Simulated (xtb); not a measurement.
# C3H4CuFN2 (SMILES [F][Cu]<-[c-]1[nH]cc[nH+]1): levels of theory compared

Aim: a comparison of 4 runs (GFN-FF, GFN2-xTB, GFN0-xTB, GFN1-xTB) of C3H4CuFN2. 

The results are computed with xtb 6.7.1.

## 1. The system as given

The species is C3H4CuFN2 (11 atoms), typed as a singlet with charge 0. SMILES: `[F][Cu]<-[c-]1[nH]cc[nH+]1`. The shape comes from GFN2-xTB, which is rough for such elements, and wasn't checked as a minimum.

Bond lengths: Cu1–C2 1.880 Å, C2–N3 1.353 Å, N3–C4 1.369 Å, C4–C5 1.352 Å, C2–N6 1.353 Å, C5–N6 1.370 Å, Cu1–F11 1.698 Å, N3–H7 1.007 Å, C4–H8 1.069 Å, C5–H9 1.070 Å, N6–H10 1.006 Å. Some angles: Cu1–C2–N3 128.2°, Cu1–C2–N6 128.1°, N3–C2–N6 103.7°, C2–Cu1–F11 180.0°, C2–N3–C4 111.7°, N3–C4–C5 106.5°, C4–C5–N6 106.5°, C2–N6–C5 111.7°, C2–N3–H7 123.4°, C4–N3–H7 124.9°.

## 2. Energy and forces at GFN-FF (run 1)

The input, coord:

```
$coord
     -0.006292787995      0.013171391089     -4.835771358395  cu
     -0.001870828863      0.005820356464     -1.282405942694  c
     -1.571496245239      1.253020701456      0.303678988227  n
     -0.995299852579      0.788072485753      2.783339814439  c
      1.002424120069     -0.803776109848      2.775629731850  c
      1.573121409706     -1.252907317888      0.291414665679  n
     -2.983537400082      2.380280129317     -0.292038275300  h
     -2.026126556301      1.605190062041      4.316758078266  h
      2.037634988400     -1.632647782632      4.300846584297  h
      2.983499605559     -2.374459772854     -0.317266119063  h
     -0.012056452675      0.018235857103     -8.044186167307  f
$end
```

Started as:

```sh
$ xtb coord --uhf 0 --gff --grad | tee out.txt
```

The program printed:

```text
* xtb version 6.7.1
   ID    Z sym.   atoms
    1   29 cu     1
    2    6 c      2, 4, 5
    3    7 n      3, 6
    4    1 h      7-10
    5    9 f      11

           -------------------------------------------------
          |                Calculation Setup                |
           -------------------------------------------------

          program call               : xtb coord --uhf 0 --gff --grad
          coordinate file            : coord
          omp threads                :                     1

          ==================== Thresholds ====================
          CN  :   150.00000
          rep :   500.00000
          disp:  2500.00000
          HB1 :   250.00000
          HB2 :   450.00000

[... 28 lines left out ...]
WARNING: probably wrong pi occupation for system 1. Second attempt with Nel=Nel-1!
[... 48 lines left out ...]
         :: total energy              -2.033323211725 Eh    ::
[... 20 lines left out ...]
molecular dipole:
                 x           y           z       tot (Debye)
 q only:        0.003      -0.003       1.584       4.027

           -------------------------------------------------
          | TOTAL ENERGY               -2.033323211725 Eh   |
          | GRADIENT NORM               0.059489349771 Eh/α |
           -------------------------------------------------
########################################################################
[WARNING] Runtime exception occurred
-1- gfnff_setup: Could not read topology file.
########################################################################

------------------------------------------------------------------------
------------------------------------------------------------------------
 total:
 * wall-time:     0 d,  0 h,  0 min,  0.004 sec
 *  cpu-time:     0 d,  0 h,  0 min,  0.004 sec
 * ratio c/w:     1.000 speedup
 SCF:
 * wall-time:     0 d,  0 h,  0 min,  0.000 sec
 *  cpu-time:     0 d,  0 h,  0 min,  0.000 sec
 * ratio c/w:     0.997 speedup
```

Standard error:

```text
normal termination of xtb
```

Wall time 0.018 s (1 thread of Arm Neoverse N1, shared host).

## 3. Energy and forces at GFN2-xTB (run 2)

The input, xcontrol:

```
$chrg 0
$spin 0
$end
```

The input, start.xyz:

```xyz
11

Cu    -0.00333     0.00697    -2.55898
C     -0.00099     0.00308    -0.67862
N     -0.83160     0.66307     0.16070
C     -0.52669     0.41703     1.47288
C      0.53046    -0.42534     1.46880
N      0.83246    -0.66301     0.15421
H     -1.57882     1.25959    -0.15454
H     -1.07218     0.84943     2.28433
H      1.07827    -0.86396     2.27591
H      1.57880    -1.25651    -0.16789
F     -0.00638     0.00965    -4.25680
```

Started as:

```sh
$ xtb start.xyz --json --gfn 2 --grad -I xcontrol -P 1 > out.txt 2> xtb.err
```

The program printed:

```text
* xtb version 6.7.1
   ID    Z sym.   atoms
    1   29 Cu     1
    2    6 C      2, 4, 5
    3    7 N      3, 6
    4    1 H      7-10
    5    9 F      11

           -------------------------------------------------
          |                Calculation Setup                |
           -------------------------------------------------

          program call               : xtb start.xyz --json --gfn 2 --grad -I xcontrol -P 1
          coordinate file            : start.xyz
          omp threads                :                     1

           -------------------------------------------------
          |                 G F N 2 - x T B                 |
           -------------------------------------------------

[... 2 lines left out ...]
        zeta-weighting                 0.500000
[... 34 lines left out ...]
          :  -> SCF convergence          0.1000000E-05 Eh   :
          :  -> wf. convergence          0.1000000E-03 e    :
[... 12 lines left out ...]
   *** convergence criteria satisfied after 14 iterations ***
[... 28 lines left out ...]
         :: total energy             -22.976379692780 Eh    ::
[... 61 lines left out ...]
molecular dipole:
[... 9 lines left out ...]
           -------------------------------------------------
          | TOTAL ENERGY              -22.976379692780 Eh   |
          | GRADIENT NORM               0.000936192112 Eh/α |
          | HOMO-LUMO GAP               1.927500623149 eV   |
           -------------------------------------------------

------------------------------------------------------------------------
------------------------------------------------------------------------
 total:
 * wall-time:     0 d,  0 h,  0 min,  0.022 sec
 *  cpu-time:     0 d,  0 h,  0 min,  0.022 sec
 * ratio c/w:     0.998 speedup
 SCF:
 * wall-time:     0 d,  0 h,  0 min,  0.011 sec
 *  cpu-time:     0 d,  0 h,  0 min,  0.011 sec
 * ratio c/w:     0.998 speedup
```

Standard error:

```text
normal termination of xtb
```

Run time: 0.038 s. Hardware: 1 thread of Arm Neoverse N1, shared host.

Run 3 isn't shown in full; the table further down has it.

## 4. Energy and gradient at GFN1-xTB (run 4)

The input, geo.gen:

```
11 C
 Cu C N H F
   1  1     -0.00333000      0.00697000     -2.55898000
   2  2     -0.00099000      0.00308000     -0.67862000
   3  3     -0.83160000      0.66307000      0.16070000
   4  2     -0.52669000      0.41703000      1.47288000
   5  2      0.53046000     -0.42534000      1.46880000
   6  3      0.83246000     -0.66301000      0.15421000
   7  4     -1.57882000      1.25959000     -0.15454000
   8  4     -1.07218000      0.84943000      2.28433000
   9  4      1.07827000     -0.86396000      2.27591000
  10  4      1.57880000     -1.25651000     -0.16789000
  11  5     -0.00638000      0.00965000     -4.25680000
```

Started as:

```sh
$ xtb geo.gen --molden --grad --gfn 1 | tee run.log
```

The program printed:

```text
* xtb version 6.7.1
   ID    Z sym.   atoms
    1   29 Cu     1
    2    6 C      2, 4, 5
    3    7 N      3, 6
    4    1 H      7-10
    5    9 F      11

           -------------------------------------------------
          |                Calculation Setup                |
           -------------------------------------------------

          program call               : xtb geo.gen --molden --grad --gfn 1
          coordinate file            : geo.gen
          omp threads                :                     1

           -------------------------------------------------
          |                 G F N 1 - x T B                 |
           -------------------------------------------------

[... 2 lines left out ...]
        zeta-weighting                 0.000000
[... 33 lines left out ...]
          :  -> SCF convergence          0.1000000E-05 Eh   :
          :  -> wf. convergence          0.2000000E-04 e    :
[... 12 lines left out ...]
   *** convergence criteria satisfied after 10 iterations ***
[... 28 lines left out ...]
         :: total energy             -24.525867655514 Eh    ::
[... 53 lines left out ...]
Topologies differ in total number of bonds
Writing topology from bond orders to xtbtopo.mol

MOs/occ written to file <molden.input>

 dipole moment from electron density (au)
     X       Y       Z
   0.0057  -0.0083   3.8782  total (Debye):    9.857

           -------------------------------------------------
          | TOTAL ENERGY              -24.525867655514 Eh   |
          | GRADIENT NORM               0.027322699255 Eh/α |
          | HOMO-LUMO GAP               2.312424929696 eV   |
           -------------------------------------------------

------------------------------------------------------------------------
------------------------------------------------------------------------
 total:
 * wall-time:     0 d,  0 h,  0 min,  0.024 sec
 *  cpu-time:     0 d,  0 h,  0 min,  0.024 sec
 * ratio c/w:     1.000 speedup
 SCF:
 * wall-time:     0 d,  0 h,  0 min,  0.014 sec
 *  cpu-time:     0 d,  0 h,  0 min,  0.014 sec
 * ratio c/w:     1.000 speedup
```

Standard error:

```text
normal termination of xtb
```

It took 0.038 s on 1 thread of Arm Neoverse N1, shared host.

## 5. The series

```
run     level  energy (Eh)  dipole moment (D)  dispersion energy (kJ/mol)  largest force (eV/Å)  wall time
  1    GFN-FF    -2.033323               4.03                      -14.55                 1.923    0.018 s
  2  GFN2-xTB   -22.976380               9.37                      -18.89                 0.029    0.038 s
  3  GFN0-xTB   -22.900951              12.31                       -8.91                 1.034     0.03 s
  4  GFN1-xTB   -24.525868               9.86                      -10.97                 0.929    0.038 s
```

## 6. Results

| quantity | value |
| --- | --- |
| run 4: total energy | -24.52587 Eh |
| run 4: dipole moment | 9.86 D |
| run 4: HOMO energy | -9.85 eV |
| run 4: LUMO energy | -7.54 eV |
| run 4: HOMO–LUMO gap | 2.31 eV |
| run 4: dispersion energy | -10.97 kJ/mol |
| run 4: largest force on an atom | 0.929 eV/Å |

In words: The dipole moment runs from 4.03 D (GFN-FF) to 12.31 D (GFN0-xTB). Among the runs that give it from their own density at one geometry, the HOMO–LUMO gap runs from 1.93 eV (GFN2-xTB) to 3.56 eV (GFN0-xTB). All runs together took 0.12 s, the longest 0.038 s.
